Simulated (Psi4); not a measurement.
**[CSO3F3]− (trifluoromethanesulfonate) at M06-L/def2-SVP**

What is the vertical ionisation energy of [CSO3F3]− (trifluoromethanesulfonate) at M06-L/def2-SVP? 

The results are computed with Psi4 1.11.

3 further runs of the same task are left out: 3 that didn't finish.

## 1. The structure to begin with

[CSO3F3]− has 8 atoms, charge -1, and is taken as a singlet. As SMILES, `[O-]S(=O)(=O)C(F)(F)F`. The coordinates come from a PBE0-D4/def2-TZVPD relaxation.

Bond lengths: O1–S2 1.447 Å, S2–O3 1.447 Å, S2–O4 1.447 Å, S2–C5 1.853 Å, C5–F6 1.341 Å, C5–F7 1.341 Å, C5–F8 1.341 Å. Some angles: O1–S2–O3 115.5°, O1–S2–O4 115.5°, O1–S2–C5 102.4°, O3–S2–O4 115.5°, O3–S2–C5 102.4°, O4–S2–C5 102.4°, S2–C5–F6 111.9°, S2–C5–F7 111.9°, S2–C5–F8 111.9°, F6–C5–F7 106.9°.

## 2. Energy and gradient at M06-L/def2-SVP

cf3o3s.json

```json
{
 "schema_name": "qcschema_input",
 "schema_version": 1,
 "molecule": {
  "schema_name": "qcschema_molecule",
  "schema_version": 2,
  "symbols": ["O", "S", "O", "O", "C", "F", "F", "F"],
  "geometry": [-0.85438298, -3.38988521, 1.01024759, 0.97226409, -1.61613158, 0.01483435, 3.06534364, -1.02574334, 1.67138717, 1.61221984, -1.93940702, -2.62329891, -0.83312356, 1.38486689, -0.01271786, -1.61444972, 2.04011053, 2.30797921, 0.55261261, 3.31446624, -0.89693961, -2.90048394, 1.23178018, -1.47149194],
  "molecular_charge": -1,
  "molecular_multiplicity": 1,
  "fix_symmetry": "c1",
  "fix_com": true,
  "fix_orientation": true
 },
 "driver": "gradient",
 "model": {
  "method": "m06-l",
  "basis": "def2-SVP"
 },
 "keywords": {
  "puream": true,
  "e_convergence": 1e-09,
  "d_convergence": 1e-08,
  "scf_type": "pk",
  "dft_radial_points": 99,
  "dft_spherical_points": 590,
  "scf_properties": ["DIPOLE", "MAYER_INDICES", "LOWDIN_CHARGES"]
 }
}
```

The run is started by

```sh
$ psi4 --qcschema cf3o3s.json -n 1 --memory 2200MB
```

stdout:

```text
[...]
  Running in c1 symmetry.
[...]
  Nuclear repulsion =  555.370021796957303
[...]
  Multiplicity = 1
[...]
  Nalpha       = 37
  Nbeta        = 37
[...]
    Number of basis functions: 116
[...]
   @RKS iter   1:  -960.47218133184992    5.61179e-01   9.37447e-03 ADIIS/DIIS
[...]
   @RKS iter  12:  -960.88680603339583   -2.18279e-11   2.88642e-09 DIIS
[...]
  @RKS Final Energy:  -960.88680603339583
   => Energetics <=
    Nuclear Repulsion Energy =            555.3700217969573032
    One-Electron Energy =               -2448.8178235741952449
    Two-Electron Energy =                1021.3221027346240817
    DFT Exchange-Correlation Energy =     -88.7611069907818120
    Empirical Dispersion Energy =           0.0000000000000000
    VV10 Nonlocal Energy =                  0.0000000000000000
    Total Energy =                       -960.8868060333958283
[...]
 Multipole Moments:
 ------------------------------------------------------------------------------------
     Multipole            Electronic (a.u.)      Nuclear  (a.u.)        Total (a.u.)
 ------------------------------------------------------------------------------------
 L = 1.  Multiply by 2.5417464519 to convert [e a0] to [Debye]
 Dipole X            :         -6.3513752            5.4820386           -0.8693366
 Dipole Y            :         10.5570471           -9.1119759            1.4450711
 Dipole Z            :         -0.0969158            0.0836582           -0.0132576
 Magnitude           :                                                    1.6864615
[...]
  -Total Gradient:
     Atom            X                  Y                   Z
    ------   -----------------  -----------------  -----------------
       1        0.024784973876     0.021046974692    -0.012854503559
       2        0.006492397248    -0.010798546060     0.000104506305
       3       -0.025956181731    -0.009516311778    -0.021420568230
       4       -0.007154132608     0.002339849996     0.034129610449
       5       -0.002504169528     0.004181934742    -0.000042829845
       6        0.001998724815    -0.002203493089    -0.003670988422
       7       -0.001628404741    -0.004222033615     0.001472345537
       8        0.004004303570    -0.000924522053     0.002295261225
[...]
```

The result, in JSON:

```text
{
 "driver": "gradient",
 "model": {
  "method": "m06-l",
  "basis": "def2-SVP"
 },
 "success": true,
 "return_result": [0.02478497387620965, 0.02104697469193756, -0.012854503558887675, 0.006492397247994303, -0.010798546060375794, 0.00010450630478904717, -0.025956181730802164, -0.009516311778092326, -0.021420568229956027, -0.00715413260797379, 0.0023398499956706204, 0.03412961044943896, -0.0025041695281540627, 0.004181934742120363, -4.28298451263724e-05, 0.0019987248148287118, -0.0022034930892071564, -0.003670988421807575, -0.0016284047410433655, -0.004222033615215892, 0.0014723455374908712, 0.004004303570486867, -0.0009245220525368227, 0.0022952612245300263],
 "properties": {
  "calcinfo_nbasis": 116,
  "calcinfo_nmo": 116,
  "calcinfo_nalpha": 37,
  "calcinfo_nbeta": 37,
  "calcinfo_natom": 8,
  "nuclear_repulsion_energy": 555.3700217969573,
  "return_energy": -960.8868060333958,
  "return_gradient": [0.02478497387620965, 0.02104697469193756, -0.012854503558887675, 0.006492397247994303, -0.010798546060375794, 0.00010450630478904717, -0.025956181730802164, -0.009516311778092326, -0.021420568229956027, -0.00715413260797379, 0.0023398499956706204, 0.03412961044943896, -0.0025041695281540627, 0.004181934742120363, -4.28298451263724e-05, 0.0019987248148287118, -0.0022034930892071564, -0.003670988421807575, -0.0016284047410433655, -0.004222033615215892, 0.0014723455374908712, 0.004004303570486867, -0.0009245220525368227, 0.0022952612245300263],
  "scf_one_electron_energy": -2448.8178235741952,
  "scf_two_electron_energy": 1021.3221027346241,
  "scf_xc_energy": -88.76110699078181,
  "scf_dipole_moment": [-0.8693365868669414, 1.4450711165803352, -0.013257576918758118],
  "scf_total_energy": -960.8868060333958,
  "scf_total_gradient": [0.02478497387620965, 0.02104697469193756, -0.012854503558887675, 0.006492397247994303, -0.010798546060375794, 0.00010450630478904717, -0.025956181730802164, -0.009516311778092326, -0.021420568229956027, -0.00715413260797379, 0.0023398499956706204, 0.03412961044943896, -0.0025041695281540627, 0.004181934742120363, -4.28298451263724e-05, 0.0019987248148287118, -0.0022034930892071564, -0.003670988421807575, -0.0016284047410433655, -0.004222033615215892, 0.0014723455374908712, 0.004004303570486867, -0.0009245220525368227, 0.0022952612245300263],
  "scf_iterations": 12
 }
}
```

It took 2.1 min on 1 thread of AMD EPYC 7R43 (Zen 3), shared host; peak memory 0.76 GiB.

## 3. Doublet neutral CSO3F3 at the same level

calc.inp

```
memory 2.2 GB

molecule geom {
  0 2
  O
  S 1 R2
  O 2 R3 1 A3
  O 2 R4 1 A4 3 D4
  C 2 R5 1 A5 3 D5
  F 5 R6 2 A6 1 D6
  F 5 R7 6 A7 2 D7
  F 5 R8 6 A8 7 D8

  R2 = 1.446667
  R3 = 1.446669
  A3 = 115.53446
  R4 = 1.446678
  A4 = 115.53454
  D4 = 139.25625
  R5 = 1.853343
  A5 = 102.37941
  D5 = -110.37145
  R6 = 1.341383
  A6 = 111.91198
  D6 = 60.10958
  R7 = 1.341385
  A7 = 106.92302
  D7 = -122.87892
  R8 = 1.341382
  A8 = 106.92338
  D8 = -114.24298
  units angstrom
  symmetry c1
  no_reorient
  no_com
}

set {
  basis                def2-SVP
  reference            uks
  puream               true
  e_convergence        1e-09
  d_convergence        1e-08
  scf_type             pk
  dft_radial_points    99
  dft_spherical_points 590
  maxiter              100
}

energy_value = gradient("m06-l")
```

The run is started by

```sh
$ psi4 -i calc.inp -o calc.out -n 1
```

calc.out:

```text
[...]
  Running in c1 symmetry.
[...]
  Nuclear repulsion =  555.370003803737745
[...]
  Multiplicity = 2
[...]
  Nalpha       = 37
  Nbeta        = 36
[...]
    Number of basis functions: 116
[...]
   @UKS iter   1:  -960.29846361234684    7.34896e-01   8.76069e-03 ADIIS/DIIS
[...]
   @UKS iter  15:  -960.71493545769886   -1.81899e-12   5.88125e-09 DIIS
[...]
   @S^2 Observed:                7.585561409E-01
[...]
  @UKS Final Energy:  -960.71493545769886
   => Energetics <=
    Nuclear Repulsion Energy =            555.3700038037377453
    One-Electron Energy =               -2430.6506527546616780
    Two-Electron Energy =                1002.8608482133433881
    DFT Exchange-Correlation Energy =     -88.2951347201182557
    Empirical Dispersion Energy =           0.0000000000000000
    VV10 Nonlocal Energy =                  0.0000000000000000
    Total Energy =                       -960.7149354576988571
[...]
 Multipole Moments:
 ------------------------------------------------------------------------------------
     Multipole            Electronic (a.u.)      Nuclear  (a.u.)        Total (a.u.)
 ------------------------------------------------------------------------------------
 L = 1.  Multiply by 2.5417464519 to convert [e a0] to [Debye]
 Dipole X            :         -3.6149241            3.6774475            0.0625234
 Dipole Y            :          1.3423093           -1.3655384           -0.0232291
 Dipole Z            :          0.8463851           -0.8609970           -0.0146120
 Magnitude           :                                                    0.0682809
[...]
  -Total Gradient:
     Atom            X                  Y                   Z
    ------   -----------------  -----------------  -----------------
       1       -0.012588588842     0.004653172567     0.036978171800
       2        0.060320164158    -0.022412857376    -0.014117199691
       3       -0.012615204141     0.035386439022    -0.011721200580
       4       -0.032673421189    -0.018570317231    -0.011693320526
       5        0.037541807406    -0.013939021132    -0.008783540578
       6       -0.015785303833     0.000041767783     0.000083622537
       7       -0.012127258115     0.004502845395     0.009126546138
       8       -0.012007277601     0.010280559818     0.000057675568
[...]
```

Run time: 3.7 min. Hardware: 1 thread of AMD EPYC 7R43 (Zen 3), shared host; peak memory 0.77 GiB.

## 4. Results

Level: M06-L/def2-SVP.

| quantity | value |
| --- | --- |
| singlet [CSO3F3]−: total energy | -960.88681 Eh |
| singlet [CSO3F3]−: HOMO energy | -1.03 eV |
| singlet [CSO3F3]−: LUMO energy | 7.37 eV |
| singlet [CSO3F3]−: HOMO–LUMO gap (to an unbound level, set by the basis) | 8.40 eV |
| singlet [CSO3F3]−: largest force on an atom | 1.798 eV/Å |
| doublet neutral CSO3F3: total energy | -960.71494 Eh |
| doublet neutral CSO3F3: dipole moment | 0.17 D |
| doublet neutral CSO3F3: HOMO energy (highest over α and β) | -9.14 eV |
| doublet neutral CSO3F3: LUMO energy (lowest over α and β) | -8.24 eV |
| doublet neutral CSO3F3: ⟨S²⟩ | 0.759 |
| doublet neutral CSO3F3: largest force on an atom | 3.388 eV/Å |
| vertical detachment energy (to the doublet neutral) | 4.677 eV |

Removing an electron at fixed nuclei costs 4.68 eV (108 kcal/mol). The largest force (singlet [CSO3F3]−) is 1.80 eV/Å: the shape isn't a stationary point for this species at this level. −ε(HOMO) before ionisation, 1.03 eV, is 3.65 eV below this ionisation energy.
